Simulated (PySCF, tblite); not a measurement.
# C6H13BGaN: geometry, infrared bands and NMR shifts

Aim: predict the infrared bands and NMR shifts of C6H13BGaN (`C=C1CB[C](=C)[Ga@H-]([NH3+])[CH2]1`).

Computed with tblite 0.8.0 and PySCF 2.14.0, with density-fitted response routines of our own, on a single molecule in the gas phase. Atoms are numbered from 0 throughout.

## Step 1: The molecule as given

22 atoms, charge 0, multiplicity 1; geometry from: force field or distance geometry start.

Bonds of the start (Å): C0–C1 1.33, C1–C2 1.51, C2–B3 1.60, B3–C4 1.58, C4–C5 1.33, C4–Ga6 1.98, Ga6–N7 1.91, Ga6–C8 2.00, C8–C1 1.52, C0–H9 1.08, C0–H10 1.09, C2–H11 1.12, C2–H12 1.12, B3–H13 1.17, C5–H14 1.08, C5–H15 1.09, Ga6–H16 1.62, N7–H17 1.05, N7–H18 1.05, N7–H19 1.04, C8–H20 1.10, C8–H21 1.11.

## Step 2: Relaxing the molecule with GFN2-xTB

The job: settings as JSON, then the geometry in Å.

```
{"job": {"kind": "relax", "xc": "GFN2-xTB", "basis": "xTB"}, "charge": 0, "multiplicity": 1}
C     -2.436700    -0.265600    -1.124600
C     -1.747900    -0.149300     0.005200
C     -1.629400     1.173300     0.727100
B     -0.254800     1.904600     0.365300
C      1.093700     1.084500     0.372600
C      2.269500     1.694900     0.219300
Ga     0.987900    -0.881800     0.532200
N      1.823300    -1.699400    -0.972400
C     -0.961000    -1.334600     0.553100
H     -2.502700    -1.205500    -1.657100
H     -2.977300     0.589100    -1.538000
H     -2.485100     1.846400     0.456800
H     -1.684200     1.011100     1.830900
H     -0.236400     3.065900     0.200100
H      3.189900     1.126500     0.209700
H      2.338700     2.775900     0.129700
H      1.695600    -1.371000     1.899300
H      1.365300    -1.367100    -1.854400
H      1.710900    -2.738400    -0.914600
H      2.838300    -1.462300    -0.991400
H     -1.129700    -2.243200    -0.048300
H     -1.278400    -1.534700     1.598500
```

On the command line:

```bash
$ OMP_NUM_THREADS=1 python probes_run.py task.json out
```

One launch serves the whole session: the jobs run in the order shown.

The log of the run:

```text
step      E/eV     max force
  0    -671.87697    2.658
  1    -672.07663    1.895
  2    -672.21350    0.918
  3    -672.27790    0.687
  4    -672.33021    0.627
  5    -672.36030    0.481
  6    -672.39148    0.447
  7    -672.41818    0.474
  8    -672.43870    0.360
  9    -672.44953    0.221
 10    -672.46053    0.273
 11    -672.47112    0.223
 12    -672.47782    0.269
 13    -672.48292    0.209
 14    -672.48748    0.162
 15    -672.49146    0.149
 16    -672.49493    0.138
 17    -672.49796    0.151
 18    -672.50040    0.101
 19    -672.50219    0.087
 20    -672.50360    0.086
 21    -672.50508    0.095
 22    -672.50677    0.092
 23    -672.50856    0.118
 24    -672.51030    0.115
 25    -672.51195    0.098
 26    -672.51345    0.098
 27    -672.51474    0.079
 28    -672.51585    0.087
 29    -672.51691    0.086
 30    -672.51814    0.105
 31    -672.51958    0.106
 32    -672.52118    0.105
 33    -672.52295    0.116
 34    -672.52503    0.095
 35    -672.52738    0.123
 36    -672.52961    0.118
 37    -672.53157    0.097
 38    -672.53364    0.093
 39    -672.53617    0.101
 40    -672.53894    0.108
 41    -672.54149    0.112
 42    -672.54385    0.131
 43    -672.54644    0.157
 44    -672.55002    0.175
 45    -672.55498    0.155
 46    -672.56083    0.191
 47    -672.56638    0.193
 48    -672.57072    0.187
 49    -672.56537    0.439
 50    -672.57766    0.141
 51    -672.58086    0.124
 52    -672.59118    0.160
 53    -672.59418    0.136
 54    -672.60120    0.139
 55    -672.60408    0.151
 56    -672.60840    0.170
 57    -672.61214    0.170
 58    -672.61626    0.132
 59    -672.61985    0.143
 60    -672.62315    0.144
 61    -672.62693    0.187
 62    -672.63078    0.133
 63    -672.63620    0.124
 64    -672.63871    0.128
 65    -672.64317    0.128
 66    -672.64626    0.117
 67    -672.64919    0.137
 68    -672.65156    0.117
 69    -672.65413    0.131
 70    -672.65718    0.135
 71    -672.66010    0.127
 72    -672.66299    0.120
 73    -672.66586    0.139
 74    -672.66889    0.142
 75    -672.67184    0.123
 76    -672.67484    0.124
 77    -672.67785    0.110
 78    -672.68064    0.103
 79    -672.68322    0.105
 80    -672.68612    0.098
 81    -672.68929    0.134
 82    -672.69261    0.157
 83    -672.69571    0.155
 84    -672.69835    0.118
 85    -672.70070    0.121
 86    -672.70305    0.119
 87    -672.70548    0.103
 88    -672.70791    0.129
 89    -672.71013    0.078
 90    -672.71169    0.073
 91    -672.71265    0.077
 92    -672.71340    0.096
 93    -672.71443    0.094
 94    -672.71591    0.103
 95    -672.71721    0.068
 96    -672.71827    0.075
 97    -672.71927    0.075
 98    -672.72061    0.109
 99    -672.72240    0.111
100    -672.72430    0.137
101    -672.72598    0.131
102    -672.72774    0.117
103    -672.73008    0.123
104    -672.73312    0.103
105    -672.73545    0.176
106    -672.73633    0.172
107    -672.73822    0.084
108    -672.73989    0.084
109    -672.74337    0.150
110    -672.74680    0.174
111    -672.74964    0.112
112    -672.75159    0.098
113    -672.75345    0.137
114    -672.75458    0.078
115    -672.75578    0.062
116    -672.75685    0.078
117    -672.75776    0.083
118    -672.75916    0.124
119    -672.76047    0.106
120    -672.76129    0.078
121    -672.76182    0.050
122    -672.76231    0.051
123    -672.76286    0.051
124    -672.76343    0.051
125    -672.76390    0.046
126    -672.76430    0.041
127    -672.76467    0.055
128    -672.76514    0.066
129    -672.76574    0.081
130    -672.76642    0.074
131    -672.76705    0.049
132    -672.76751    0.057
133    -672.76785    0.040
134    -672.76827    0.050
135    -672.76882    0.055
136    -672.76951    0.062
137    -672.77024    0.068
138    -672.77104    0.067
139    -672.77217    0.069
140    -672.77398    0.101
141    -672.77655    0.140
142    -672.77936    0.117
143    -672.78194    0.148
144    -672.78401    0.088
145    -672.78581    0.103
146    -672.78798    0.116
147    -672.78981    0.115
148    -672.78961    0.215
149    -672.79238    0.096
150    -672.79342    0.067
151    -672.79524    0.066
152    -672.79618    0.073
153    -672.79709    0.065
154    -672.79808    0.049
155    -672.79878    0.049
156    -672.79927    0.050
157    -672.79959    0.051
158    -672.79986    0.049
159    -672.80013    0.042
160    -672.80040    0.037
161    -672.80068    0.033
162    -672.80095    0.033
163    -672.80122    0.031
164    -672.80147    0.036
165    -672.80167    0.035
166    -672.80182    0.021
167    -672.80192    0.025
168    -672.80200    0.022
169    -672.80207    0.015
170    -672.80214    0.016
171    -672.80221    0.019
172    -672.80228    0.021
173    -672.80234    0.021
174    -672.80240    0.014
175    -672.80244    0.013
176    -672.80248    0.012
177    -672.80251    0.012
178    -672.80255    0.011
179    -672.80258    0.013
180    -672.80260    0.013
181    -672.80263    0.010
182    -672.80265    0.011
183    -672.80266    0.007
```

Relaxation path: (not every step is listed)

```csv
step,energy from step 0 (eV),largest force (eV/Å)
0,0.0000,2.6581
1,-0.1997,1.8954
2,-0.3365,0.9181
3,-0.4009,0.6873
4,-0.4532,0.6272
5,-0.4833,0.4812
6,-0.5145,0.4473
7,-0.5412,0.4738
8,-0.5617,0.3601
25,-0.6350,0.0985
42,-0.6669,0.1310
59,-0.7429,0.1435
76,-0.7979,0.1237
93,-0.8375,0.0937
110,-0.8698,0.1743
127,-0.8877,0.0547
144,-0.9070,0.0880
161,-0.9237,0.0334
178,-0.9256,0.0109
179,-0.9256,0.0133
180,-0.9256,0.0126
181,-0.9257,0.0100
182,-0.9257,0.0107
183,-0.9257,0.0073
```

Distances of close pairs at the start and the end, largest changes first:

| bond | before (Å) | after (Å) | change (Å) |
| --- | --- | --- | --- |
| Ga6–N7 | 1.905 | 2.213 | +0.307 |
| C4–Ga6 | 1.976 | 2.054 | +0.079 |
| B3–C4 | 1.578 | 1.504 | -0.074 |
| Ga6–C8 | 2.001 | 2.065 | +0.064 |
| C1–C8 | 1.525 | 1.488 | -0.037 |
| C2–H11 | 1.122 | 1.090 | -0.032 |
| Ga6–H16 | 1.615 | 1.584 | -0.032 |
| N7–H18 | 1.047 | 1.018 | -0.029 |

The next job starts from the end point, and lists it.

## Step 3: Infrared spectrum with GFN2-xTB

The job: settings as JSON, then the geometry in Å.

```
{"job": {"kind": "ir", "xc": "GFN2-xTB", "basis": "xTB"}, "charge": 0, "multiplicity": 1}
C     -2.031649    -0.612591    -1.134923
C     -1.519152    -0.253551     0.045867
C     -1.390316     1.198492     0.426004
B      0.017846     1.650460    -0.189485
C      1.252778     1.259321     0.575425
C      2.263173     1.807142     1.243889
Ga     1.094328    -0.783456     0.724201
N      1.053563    -1.385370    -1.404507
C     -0.904215    -1.238466     0.975928
H     -2.158123    -1.650264    -1.409735
H     -2.442801     0.112387    -1.818691
H     -2.228362     1.763037     0.017514
H     -1.410703     1.285145     1.514571
H      0.069464     1.991247    -1.315861
H      3.053593     1.202539     1.687323
H      2.358744     2.877427     1.389986
H      2.395379    -1.536475     1.222466
H      0.110215    -1.048905    -1.645022
H      1.098086    -2.382305    -1.605148
H      1.724987    -0.908793    -2.001229
H     -1.170868    -2.263622     0.700077
H     -1.246376    -1.064013     2.000500
```

The log of the run:

```text
mode    cm-1     km/mol
  1      59.7      0.83
  2      81.4      8.11
  3     112.4      3.73
  4     137.8     11.02
  5     149.8      3.50
  6     168.8      2.26
  7     186.4      5.33
  8     195.5      0.09
  9     251.8      4.87
 10     264.7     21.44
 11     369.5     15.78
 12     377.8     10.04
 13     399.0     19.11
 14     403.0     26.08
 15     423.6     17.05
 16     439.1     15.71
 17     472.9     71.36
 18     502.8    149.98
 19     536.0    219.28
 20     586.3     21.38
 21     633.9     57.59
 22     662.4     41.09
 23     704.7     16.43
 24     734.3     42.37
 25     796.2      4.07
 26     838.8     37.02
 27     867.0     25.30
 28     882.6     18.37
 29     929.2     20.78
 30     948.1      8.91
 31     971.4      3.89
 32    1042.3     26.02
 33    1057.1      8.46
 34    1074.2     10.96
 35    1104.8     46.00
 36    1156.8     92.53
 37    1201.8     46.13
 38    1208.7    230.11
 39    1259.5     27.73
 40    1414.2      6.63
 41    1429.2     23.22
 42    1451.5      5.36
 43    1476.9     33.49
 44    1481.5     19.54
 45    1485.0      0.20
 46    1535.2    733.18
 47    1658.3     54.23
 48    1678.9      4.46
 49    2551.1    175.28
 50    2915.8     47.35
 51    2925.9     34.72
 52    2933.1     43.14
 53    2963.3     52.22
 54    2995.1     50.52
 55    3006.3     81.91
 56    3059.3     52.86
 57    3102.1     44.44
 58    3120.6    104.34
 59    3371.5     19.05
 60    3391.3     11.00
```

Which atoms move in the most intense modes:

```
cm⁻¹  km/mol                                  atoms
 503   150.0                      H16 70 %, C4 11 %
 536   219.3  H17 33 %, H16 27 %, H19 14 %, N7 11 %
1157    92.5  B3 31 %, H12 22 %, H11 19 %, H13 13 %
1209   230.1  H17 36 %, H19 24 %, H18 24 %, N7 15 %
1535   733.2                               H16 95 %
2551   175.3                               H13 92 %
3006    81.9                               H15 93 %
3121   104.3                               H17 93 %
```

## Step 4: Shielding tensors: PBE0/pcSseg-1

Settings changed since step 3:

```diff
@@ -1,2 +1,2 @@
-{"job": {"kind": "ir", "xc": "GFN2-xTB", "basis": "xTB"}, "charge": 0, "multiplicity": 1}
+{"job": {"kind": "nmr", "xc": "PBE0", "basis": "pcSseg-1"}, "charge": 0, "multiplicity": 1}
 C     -2.031649    -0.612591    -1.134923
```

With the program's defaults for keys left out, this is: GIAO PBE0/pcSseg-1 NMR shielding, non-relativistic, gas phase.

The log of the run:

```text
coarse grid: 80936 points
cycle   1  E = -2239.8673648420  dE =  3.426e-01  |g| = 1.068e+00  |ddm| = 4.307e+00
cycle   2  E = -2239.7941855170  dE =  7.318e-02  |g| = 1.253e+00  |ddm| = 1.470e+00
cycle   3  E = -2240.0060828426  dE = -2.119e-01  |g| = 1.190e-01  |ddm| = 9.386e-01
cycle   4  E = -2240.0077479567  dE = -1.665e-03  |g| = 7.397e-02  |ddm| = 1.474e-01
cycle   5  E = -2240.0090832618  dE = -1.335e-03  |g| = 1.473e-02  |ddm| = 6.856e-02
cycle   6  E = -2240.0091350478  dE = -5.179e-05  |g| = 3.893e-03  |ddm| = 1.911e-02
cycle   7  E = -2240.0091387045  dE = -3.657e-06  |g| = 8.059e-04  |ddm| = 4.394e-03
final grid: 172576 points
cycle   8  E = -2240.0092048005  dE = -1.538e-08  |g| = 1.035e-03  |ddm| = 3.467e-03
cycle   9  E = -2240.0092044276  dE =  3.729e-07  |g| = 1.570e-03  |ddm| = 2.293e-03
cycle  10  E = -2240.0092050721  dE = -6.445e-07  |g| = 1.574e-04  |ddm| = 1.471e-03
cycle  11  E = -2240.0092050782  dE = -6.070e-09  |g| = 2.091e-05  |ddm| = 1.464e-04
cycle  12  E = -2240.0092050783  dE = -1.187e-10  |g| = 7.400e-06  |ddm| = 3.366e-05
converged SCF energy = -2240.0092050783

GIAO shielding tensors (ppm)
atom      isotropic    diamagn.    paramagn.     s11        s22        s33       span
  0 C       79.124     254.629    -175.505    -16.590    110.266    143.697    160.287
  1 C       20.114     261.950    -241.835    -97.974      3.654    154.662    252.636
  2 C      144.208     250.642    -106.435    116.510    136.487    179.627     63.116
  3 B       42.611     192.275    -149.664    -20.698     25.927    122.605    143.303
  4 C       -7.449     268.366    -275.815    -82.133    -44.308    104.095    186.228
  5 C       60.448     250.087    -189.639    -39.539     60.082    160.801    200.340
  6 Ga    1485.673    2639.363   -1153.690   1281.557   1549.816   1625.647    344.089
  7 N      241.336     319.160     -77.824    218.306    242.072    263.630     45.324
  8 C      155.912     252.075     -96.163    139.814    146.561    181.362     41.549
  9 H       27.030      32.428      -5.398     23.156     25.793     32.141      8.985
 10 H       26.915      32.208      -5.293     23.686     25.096     31.962      8.276
 11 H       28.887      31.066      -2.179     25.086     27.000     34.576      9.489
 12 H       29.739      31.934      -2.195     26.060     28.189     34.967      8.907
 13 H       25.147      31.618      -6.472     19.978     26.139     29.324      9.346
 14 H       25.745      30.158      -4.414     22.460     23.649     31.126      8.666
 15 H       25.420      28.995      -3.575     23.001     23.962     29.296      6.295
 16 H       26.458      29.236      -2.779     20.507     21.439     37.427     16.921
 17 H       27.001      32.388      -5.387     17.182     23.739     40.082     22.900
 18 H       30.746      30.540       0.206     24.201     25.693     42.343     18.142
 19 H       30.501      31.028      -0.527     23.953     26.294     41.256     17.304
 20 H       30.151      32.864      -2.713     26.749     27.830     35.873      9.125
 21 H       29.875      31.592      -1.717     26.200     26.846     36.580     10.381
```

Wall time 72 s (1 thread of Arm Neoverse V2, shared host); peak memory 1.1 GiB.

Shifts follow as δ = σ(reference) − σ, with reference shieldings (ppm) from runs at the same level and on the same kind of geometry: 1H TMS 31.72, 13C TMS 186.9, 15N NH3 267.7, 11B BF3·OEt2 100.1. The references are single molecules in the gas phase, so shifts against H2O, NH3, PH3, H3PO4 or CFCl3 are not on the usual liquid scales and can be off by tens of ppm. Atoms listed in one row are averaged.

```
        atoms                                              environment  σ (ppm)  δ (ppm)
           C4                          fully substituted alkene carbon     -7.4    194.4
           C1                          fully substituted alkene carbon     20.1    166.8
           C5                                     terminal =CH2 carbon     60.4    126.5
           C0                                     terminal =CH2 carbon     79.1    107.8
           C2                              allylic sp3 CH2 bonded to B    144.2     42.7
           C8                             allylic sp3 CH2 bonded to Ga    155.9     31.0
          H13  hydrogen on a boron bonded to 2 C, in a 6-membered ring    25.15     6.57
          H15                       hydrogen on a terminal =CH2 carbon    25.42     6.30
          H14                       hydrogen on a terminal =CH2 carbon    25.74     5.97
          H16  hydrogen on a Ga bonded to 2 C, N, in a 6-membered ring    26.46     5.26
          H10                       hydrogen on a terminal =CH2 carbon    26.91     4.80
           H9                       hydrogen on a terminal =CH2 carbon    27.03     4.69
          H11               hydrogen on an allylic sp3 CH2 bonded to B    28.89     2.83
H17, H18, H19           hydrogen on a donor nitrogen of a Lewis adduct    29.42     2.30
          H12               hydrogen on an allylic sp3 CH2 bonded to B    29.74     1.98
          H21              hydrogen on an allylic sp3 CH2 bonded to Ga    29.88     1.84
          H20              hydrogen on an allylic sp3 CH2 bonded to Ga    30.15     1.57
           B3             boron bonded to 2 C, H, in a 6-membered ring     42.6     57.5
          Ga6             Ga bonded to 2 C, N, H, in a 6-membered ring     1486        –
           N7                         donor nitrogen of a Lewis adduct    241.3     26.4
```

The run also stored atomic charges by several schemes (e):

```
atoms  Mulliken    IAO  Hirshfeld  ESP fit
   C0     -0.13  -0.41      -0.14    -0.78
   C1     -0.48   0.08       0.02     0.52
   C2     -0.22  -0.40      -0.14    -0.59
   B3      0.32   0.09       0.11     0.53
   C4     -0.72  -0.33      -0.18    -0.35
   C5     -0.12  -0.29      -0.11    -0.43
  Ga6      0.78   0.57       0.36     0.71
   N7     -0.50  -0.60      -0.18    -0.79
   C8     -0.41  -0.53      -0.19    -0.86
```

Mayer bond orders: C0–C1 1.82, C1–C2 1.02, C2–B3 0.93, B3–C4 1.11, C4–C5 1.97, C4–Ga6 0.64, Ga6–N7 0.31, Ga6–C8 0.79, C8–C1 1.04.

Ring of atoms C1, C2, B3, C4, Ga6, C8: NICS(0) -5.5, NICS(1) -4.3, NICS(1)zz -0.9 ppm (means of both faces; NICS(1) differs between them: -6.4 and -2.1).

The two faces differ (NICS(1)zz 1.6 and -3.5 ppm).

## Step 5: Outcome

| quantity | value |
| --- | --- |
| strongest single infrared mode (GFN2-xTB) | 1535 cm⁻¹, 733 km/mol |
| zero-point energy (GFN2-xTB) | 106.0 kcal/mol |
| 13C shifts against TMS (PBE0/pcSseg-1) | 194.4, 166.8, 126.5, 107.8, 42.7, 31.0 ppm |
| 1H shifts against TMS (PBE0/pcSseg-1, means over atoms taken as alike) | 6.57, 6.30, 5.97, 5.26, 4.80, 4.69, 2.83, 2.30, 1.98, 1.84, 1.57 ppm |
| 11B shifts against BF3·OEt2 (PBE0/pcSseg-1) | 57.5 ppm |
| 15N shifts against NH3 (PBE0/pcSseg-1) | 26.4 ppm |
| shieldings of Ga (PBE0/pcSseg-1) | Ga6 1485.7 ppm |

In words: Over 183 steps the energy fell by 0.926 eV; of the close pairs, Ga6–N7 changed most, 1.905 to 2.213 Å. No mode is imaginary among the 60: a minimum at this level. The strongest single mode, at 1535 cm⁻¹, moves mainly H16. Unscaled tight-binding wavenumbers are off by several per cent, some by more. Its intensities can rank the bands wrongly. At PBE0/pcSseg-1: Shielding is most anisotropic at Ga6 (span 344 ppm, paramagnetic term -1154 ppm). Spin-orbit coupling is left out, which matters for shieldings and couplings at and beside the heavy atoms.
